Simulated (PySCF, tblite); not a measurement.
# C₄H₁₁ClGeSi: geometry, infrared bands and NMR shifts

Aim: predict the infrared bands and NMR shifts of C₄H₁₁ClGeSi (`C=C(C)[SiH2][CH2][GeH2][Cl]`).

The runs use tblite 0.8.0 and PySCF 2.14.0, with density-fitted response routines of our own; the level of theory stands in each step. All values are computed, except where a source is named. Atoms count from 0, in the outputs and in this text.

## (1) Starting geometry

18 atoms, charge 0, multiplicity 1; geometry from: force field or distance geometry start.

Bonds of the start (Å): C0–C1 1.34, C1–C2 1.47, C1–Si3 1.84, Si3–C4 1.86, C4–Ge5 1.95, Ge5–Cl6 2.15, C0–H7 1.09, C0–H8 1.09, C2–H9 1.12, C2–H10 1.13, C2–H11 1.09, Si3–H12 1.47, Si3–H13 1.48, C4–H14 1.13, C4–H15 1.13, Ge5–H16 1.55, Ge5–H17 1.56.

## (2) Geometry optimisation with GFN2-xTB

What the job is given:

```
{"job": {"kind": "relax", "xc": "GFN2-xTB", "basis": "xTB"}, "charge": 0, "multiplicity": 1}
C     -2.476700    -0.870500    -1.457800
C     -1.630500    -0.139900    -0.722300
C     -2.030300     0.930000     0.195700
Si     0.161300    -0.536000    -0.858800
C      1.216500     0.226800     0.463400
Ge     3.072100     0.037500    -0.089900
Cl     4.023000     1.908600    -0.550500
H     -2.044100    -1.646300    -2.093900
H     -3.553100    -0.689800    -1.424900
H     -2.491600     1.770900    -0.385300
H     -2.886500     0.510500     0.807400
H     -1.245400     1.275800     0.874500
H      0.656600    -0.170100    -2.192800
H      0.267600    -2.014700    -0.809800
H      0.921200     1.305700     0.611900
H      1.017600    -0.319200     1.434100
H      3.076000    -0.890700    -1.327900
H      3.937600    -0.682200     0.985900
```

Started as:

```sh
OMP_NUM_THREADS=1 python probes_run.py task.json out
```

This one command runs all jobs of the session in turn.

The program printed:

```text
step      E/eV     max force
  0    -608.52075    2.400
  1    -608.70254    0.717
  2    -608.74875    0.801
  3    -608.78274    0.618
  4    -608.82171    0.287
  5    -608.83155    0.247
  6    -608.84060    0.237
  7    -608.84955    0.325
  8    -608.85896    0.271
  9    -608.86670    0.234
 10    -608.87354    0.190
 11    -608.88008    0.215
 12    -608.88656    0.228
 13    -608.89213    0.181
 14    -608.89615    0.139
 15    -608.89884    0.107
 16    -608.90080    0.088
 17    -608.90263    0.095
 18    -608.90468    0.128
 19    -608.90699    0.160
 20    -608.90933    0.154
 21    -608.91122    0.097
 22    -608.91241    0.090
 23    -608.91318    0.069
 24    -608.91386    0.078
 25    -608.91460    0.103
 26    -608.91545    0.106
 27    -608.91629    0.116
 28    -608.91703    0.082
 29    -608.91778    0.095
 30    -608.91874    0.121
 31    -608.92005    0.131
 32    -608.92160    0.149
 33    -608.92309    0.105
 34    -608.92445    0.117
 35    -608.92592    0.098
 36    -608.92753    0.123
 37    -608.92896    0.112
 38    -608.93008    0.081
 39    -608.93119    0.097
 40    -608.93269    0.112
 41    -608.93482    0.158
 42    -608.93731    0.138
 43    -608.93970    0.123
 44    -608.94218    0.114
 45    -608.94535    0.183
 46    -608.94920    0.221
 47    -608.95210    0.154
 48    -608.95423    0.212
 49    -608.95703    0.097
 50    -608.95880    0.082
 51    -608.96203    0.124
 52    -608.96463    0.130
 53    -608.96660    0.097
 54    -608.96856    0.100
 55    -608.97107    0.112
 56    -608.97385    0.180
 57    -608.97690    0.200
 58    -608.97850    0.205
 59    -608.98071    0.094
 60    -608.98217    0.089
 61    -608.98542    0.102
 62    -608.98716    0.115
 63    -608.99003    0.103
 64    -608.99150    0.097
 65    -608.99274    0.077
 66    -608.99404    0.104
 67    -608.99519    0.091
 68    -608.99617    0.081
 69    -608.99688    0.064
 70    -608.99777    0.066
 71    -608.99854    0.080
 72    -609.00004    0.099
 73    -609.00131    0.098
 74    -609.00240    0.107
 75    -609.00338    0.097
 76    -609.00474    0.096
 77    -609.00631    0.107
 78    -609.00761    0.084
 79    -609.00852    0.073
 80    -609.00941    0.077
 81    -609.01065    0.115
 82    -609.01219    0.127
 83    -609.01362    0.091
 84    -609.01470    0.087
 85    -609.01569    0.068
 86    -609.01680    0.062
 87    -609.01762    0.068
 88    -609.01846    0.086
 89    -609.01908    0.074
 90    -609.01967    0.049
 91    -609.02014    0.039
 92    -609.02048    0.040
 93    -609.02078    0.047
 94    -609.02115    0.048
 95    -609.02157    0.046
 96    -609.02198    0.044
 97    -609.02229    0.040
 98    -609.02252    0.034
 99    -609.02269    0.032
100    -609.02284    0.027
101    -609.02298    0.027
102    -609.02315    0.036
103    -609.02338    0.039
104    -609.02369    0.050
105    -609.02404    0.038
106    -609.02439    0.035
107    -609.02471    0.039
108    -609.02499    0.037
109    -609.02524    0.040
110    -609.02547    0.030
111    -609.02571    0.033
112    -609.02601    0.040
113    -609.02638    0.056
114    -609.02681    0.060
115    -609.02730    0.076
116    -609.02794    0.082
117    -609.02872    0.076
118    -609.02943    0.056
119    -609.02991    0.040
120    -609.03013    0.037
121    -609.03034    0.038
122    -609.03064    0.035
123    -609.03110    0.035
124    -609.03130    0.033
125    -609.03143    0.028
126    -609.03152    0.028
127    -609.03162    0.026
128    -609.03174    0.025
129    -609.03187    0.025
130    -609.03196    0.019
131    -609.03201    0.013
132    -609.03204    0.011
133    -609.03207    0.011
134    -609.03210    0.012
135    -609.03212    0.009
```

Hardware: 1 thread of AMD EPYC 9R45, shared host.

Step by step: (not every step is listed)

```csv
step,energy from step 0 (eV),largest force (eV/Å)
0,0.0000,2.3999
1,-0.1818,0.7170
2,-0.2280,0.8006
3,-0.2620,0.6179
4,-0.3010,0.2870
5,-0.3108,0.2471
6,-0.3198,0.2371
7,-0.3288,0.3247
8,-0.3382,0.2709
20,-0.3886,0.1540
32,-0.4008,0.1491
44,-0.4214,0.1142
56,-0.4531,0.1805
68,-0.4754,0.0811
80,-0.4887,0.0765
92,-0.4997,0.0404
104,-0.5029,0.0502
116,-0.5072,0.0816
128,-0.5110,0.0248
130,-0.5112,0.0193
131,-0.5113,0.0129
132,-0.5113,0.0112
133,-0.5113,0.0112
134,-0.5113,0.0118
135,-0.5114,0.0094
```

Close pairs (by a distance rule), those that changed most:

```csv
bond,before (Å),after (Å),change (Å)
C1–Si3,1.840,1.892,+0.052
Si3–C4,1.856,1.906,+0.050
Ge5–Cl6,2.149,2.101,-0.048
C2–H10,1.133,1.088,-0.045
C4–H15,1.131,1.089,-0.043
C4–H14,1.128,1.090,-0.039
Ge5–H17,1.557,1.520,-0.037
C1–C2,1.465,1.500,+0.035
```

The end geometry stands in the next job.

## (3) Vibrational analysis with GFN2-xTB

What the job is given:

```
{"job": {"kind": "ir", "xc": "GFN2-xTB", "basis": "xTB"}, "charge": 0, "multiplicity": 1}
C     -2.553590    -1.028192    -1.217241
C     -1.664074    -0.175066    -0.729278
C     -2.085690     0.958516     0.157761
Si     0.173015    -0.305578    -1.161723
C      1.206863     0.039461     0.401772
Ge     3.145187    -0.066022     0.062804
Cl     3.724758     1.488567    -1.226126
H     -2.263196    -1.845006    -1.855583
H     -3.609070    -0.949077    -1.001955
H     -1.740517     1.906265    -0.252588
H     -3.167866     0.997303     0.265634
H     -1.642953     0.845632     1.146743
H      0.500557     0.694095    -2.188033
H      0.482196    -1.654725    -1.654103
H      0.984826     1.035089     0.785203
H      0.952767    -0.670505     1.187213
H      3.574855    -1.363116    -0.589000
H      3.973171     0.098676     1.327323
```

The program printed:

```text
mode    cm-1     km/mol
  1      19.3      0.31
  2      27.0      0.16
  3      52.0      0.89
  4      84.9      0.40
  5     116.4      0.30
  6     143.0      0.41
  7     167.2      2.68
  8     253.1      1.20
  9     345.8      5.03
 10     373.9     37.79
 11     380.0      4.35
 12     411.3     39.54
 13     458.9     34.37
 14     570.2     27.74
 15     577.2     27.39
 16     604.1      5.00
 17     638.3     38.16
 18     657.4    143.20
 19     682.1     46.56
 20     714.9    434.00
 21     721.1    110.15
 22     761.2    249.71
 23     769.7    289.17
 24     832.0    183.11
 25     910.0     28.57
 26     965.4      8.45
 27     990.7      7.38
 28    1011.4     14.27
 29    1037.8      0.55
 30    1095.7    102.07
 31    1220.4      3.85
 32    1397.0      3.53
 33    1423.8      0.69
 34    1425.5      0.21
 35    1483.4      7.59
 36    1488.9      3.37
 37    1685.4      8.59
 38    1830.8    324.26
 39    1904.7    431.26
 40    2206.5    385.52
 41    2211.5    171.84
 42    2969.4     28.70
 43    2981.0     15.08
 44    3001.7     29.18
 45    3015.1     28.09
 46    3024.9     33.74
 47    3067.7     60.73
 48    3114.8     41.20
```

Which atoms move in the most intense modes:

```csv
cm⁻¹,km/mol,atoms
715,434.0,"H12 23 %, H16 18 %, C4 17 %, H15 13 %"
761,249.7,"H12 25 %, H13 23 %, Si3 19 %, C4 19 %"
770,289.2,"H13 26 %, H12 23 %, Si3 18 %, C4 16 %"
832,183.1,"H17 48 %, H16 46 %"
1831,324.3,"H17 80 %, H16 19 %"
1905,431.3,"H16 79 %, H17 19 %"
2206,385.5,"H12 71 %, H13 25 %"
2212,171.8,"H13 72 %, H12 26 %"
```

## (4) NMR shieldings: PBE0/pcSseg-1

Same as in step 3 but for these lines:

```diff
@@ -1,2 +1,2 @@
-{"job": {"kind": "ir", "xc": "GFN2-xTB", "basis": "xTB"}, "charge": 0, "multiplicity": 1}
+{"job": {"kind": "nmr", "xc": "PBE0", "basis": "pcSseg-1"}, "charge": 0, "multiplicity": 1}
 C     -2.553590    -1.028192    -1.217241
```

With the program's defaults for keys left out, this is: GIAO PBE0/pcSseg-1 NMR shielding, non-relativistic, gas phase.

The program printed:

```text
coarse grid: 68056 points
cycle   1  E = -2984.6621995002  dE = -1.989e-01  |g| = 9.802e-01  |ddm| = 3.853e+00
cycle   2  E = -2984.6158221585  dE =  4.638e-02  |g| = 1.062e+00  |ddm| = 1.254e+00
cycle   3  E = -2984.7636472971  dE = -1.478e-01  |g| = 9.303e-02  |ddm| = 7.954e-01
cycle   4  E = -2984.7648419778  dE = -1.195e-03  |g| = 4.984e-02  |ddm| = 1.270e-01
cycle   5  E = -2984.7654734437  dE = -6.315e-04  |g| = 1.059e-02  |ddm| = 4.971e-02
cycle   6  E = -2984.7655018031  dE = -2.836e-05  |g| = 2.375e-03  |ddm| = 1.078e-02
cycle   7  E = -2984.7655031398  dE = -1.337e-06  |g| = 7.692e-04  |ddm| = 2.581e-03
final grid: 140640 points
cycle   8  E = -2984.7655230354  dE =  2.632e-08  |g| = 9.844e-04  |ddm| = 2.627e-03
cycle   9  E = -2984.7655227886  dE =  2.468e-07  |g| = 1.378e-03  |ddm| = 2.129e-03
cycle  10  E = -2984.7655232940  dE = -5.054e-07  |g| = 1.410e-04  |ddm| = 1.238e-03
cycle  11  E = -2984.7655232989  dE = -4.817e-09  |g| = 2.578e-05  |ddm| = 1.207e-04
cycle  12  E = -2984.7655232990  dE = -1.605e-10  |g| = 5.152e-06  |ddm| = 3.045e-05
converged SCF energy = -2984.7655232990

GIAO shielding tensors (ppm)
atom      isotropic    diamagn.    paramagn.     s11        s22        s33       span
  0 C       51.442     251.144    -199.701    -63.532     73.498    144.361    207.893
  1 C       36.161     263.352    -227.190    -80.714     15.315    173.882    254.596
  2 C      159.944     247.738     -87.793    146.966    149.321    183.546     36.580
  3 Si     391.201     882.540    -491.339    338.257    404.714    430.632     92.374
  4 C      186.848     258.093     -71.244    169.986    187.961    202.599     32.613
  5 Ge    1352.817    2753.177   -1400.359   1211.048   1350.358   1497.046    285.998
  6 Cl    1035.358    1147.834    -112.476    989.223   1023.437   1093.416    104.193
  7 H       25.966      31.144      -5.178     22.564     24.323     31.010      8.447
  8 H       25.621      30.052      -4.431     22.132     24.972     29.759      7.627
  9 H       29.743      30.310      -0.567     25.588     29.291     34.349      8.760
 10 H       29.743      30.150      -0.407     25.996     27.983     35.250      9.254
 11 H       29.652      31.807      -2.155     24.900     30.436     33.621      8.721
 12 H       26.980      30.444      -3.463     22.447     27.966     30.528      8.080
 13 H       27.255      31.461      -4.207     22.852     27.064     31.848      8.996
 14 H       31.016      33.626      -2.610     25.234     30.135     37.678     12.444
 15 H       31.695      33.548      -1.853     25.673     29.559     39.853     14.181
 16 H       26.441      27.491      -1.050     19.921     21.509     37.894     17.973
 17 H       26.157      26.716      -0.559     18.809     21.399     38.261     19.452
```

It took 20 s on 1 thread of AMD EPYC 9R45, shared host; peak memory 0.89 GiB.

The references, computed at this level on geometries of the same kind, shield at (ppm): 1H TMS 31.72, 13C TMS 186.9, 29Si TMS 349.2, 73Ge GeMe4 1331, 35Cl HCl 950. Their shielding less the atom's gives the shift. The references are single molecules in the gas phase. Atoms listed in one row are averaged.

```csv
atoms,environment,σ (ppm),δ (ppm)
C1,fully substituted alkene carbon,36.2,150.8
C0,terminal =CH2 carbon,51.4,135.5
C2,allylic methyl carbon,159.9,27.0
C4,sp3 CH2 bonded to Ge and Si,186.8,0.1
H8,hydrogen on a terminal =CH2 carbon,25.62,6.10
H7,hydrogen on a terminal =CH2 carbon,25.97,5.75
"H16, H17","hydrogen on a germanium bonded to C, Cl",26.30,5.42
"H12, H13",hydrogen on a silicon bonded to 2 C,27.12,4.60
"H9, H10, H11",hydrogen on an allylic methyl carbon,29.71,2.00
"H14, H15",hydrogen on an sp3 CH2 bonded to Ge and Si,31.36,0.36
Si3,"silicon bonded to 2 C, 2 H",391.2,-42.0
Ge5,"germanium bonded to C, Cl, 2 H",1353,-22
Cl6,chlorine bonded to Ge,1035,-86
```

The run also stored atomic charges by several schemes (e):

```csv
atoms,Mulliken,IAO,Hirshfeld,ESP fit
C0,-0.09,-0.31,-0.10,-0.55
C1,-0.60,-0.24,-0.08,0.11
C2,-0.19,-0.42,-0.12,-0.39
Si3,0.74,0.75,0.32,0.35
C4,-0.82,-0.79,-0.24,-0.32
Ge5,0.46,0.70,0.36,0.26
Cl6,-0.34,-0.32,-0.16,-0.20
```

Mayer bond orders: C0–C1 1.99, C1–C2 1.04, C1–Si3 0.85, Si3–C4 0.86, C4–Ge5 0.98, Ge5–Cl6 0.95.

## (5) Outcome

| quantity | value |
| --- | --- |
| strongest single infrared mode (GFN2-xTB) | 715 cm⁻¹, 434 km/mol |
| zero-point energy (GFN2-xTB) | 79.8 kcal/mol |
| 13C shifts against TMS (PBE0/pcSseg-1) | 150.8, 135.5, 27.0, 0.1 ppm |
| 1H shifts against TMS (PBE0/pcSseg-1, means over atoms taken as alike) | 6.10, 5.75, 5.42, 4.60, 2.00, 0.36 ppm |
| 29Si shifts against TMS (PBE0/pcSseg-1) | -42.0 ppm |
| 73Ge shifts against GeMe4 (PBE0/pcSseg-1) | -22 ppm |
| 35Cl shifts against HCl (PBE0/pcSseg-1) | -86 ppm |

In words: The optimisation took 135 steps and gained 0.511 eV; among the close pairs (by a distance rule), C1–Si3 changed most, from 1.840 to 1.892 Å. All 48 modes are real, so the xTB geometry is a minimum. The strongest single mode, at 715 cm⁻¹, is spread over several atoms, H12, H16, C4, H15 among them. GFN2-xTB is a fitted tight-binding method: band positions and strengths are rough. Its intensities can rank the bands wrongly. C1 (fully substituted alkene carbon) lies farthest downfield among carbon, at 150.8 ppm; the olefinic region. At PBE0/pcSseg-1: The largest span, 286 ppm, is at Ge5, where the paramagnetic term is -1400 ppm. Spin-orbit coupling is left out, which matters for shieldings and couplings at and beside the heavy atoms.
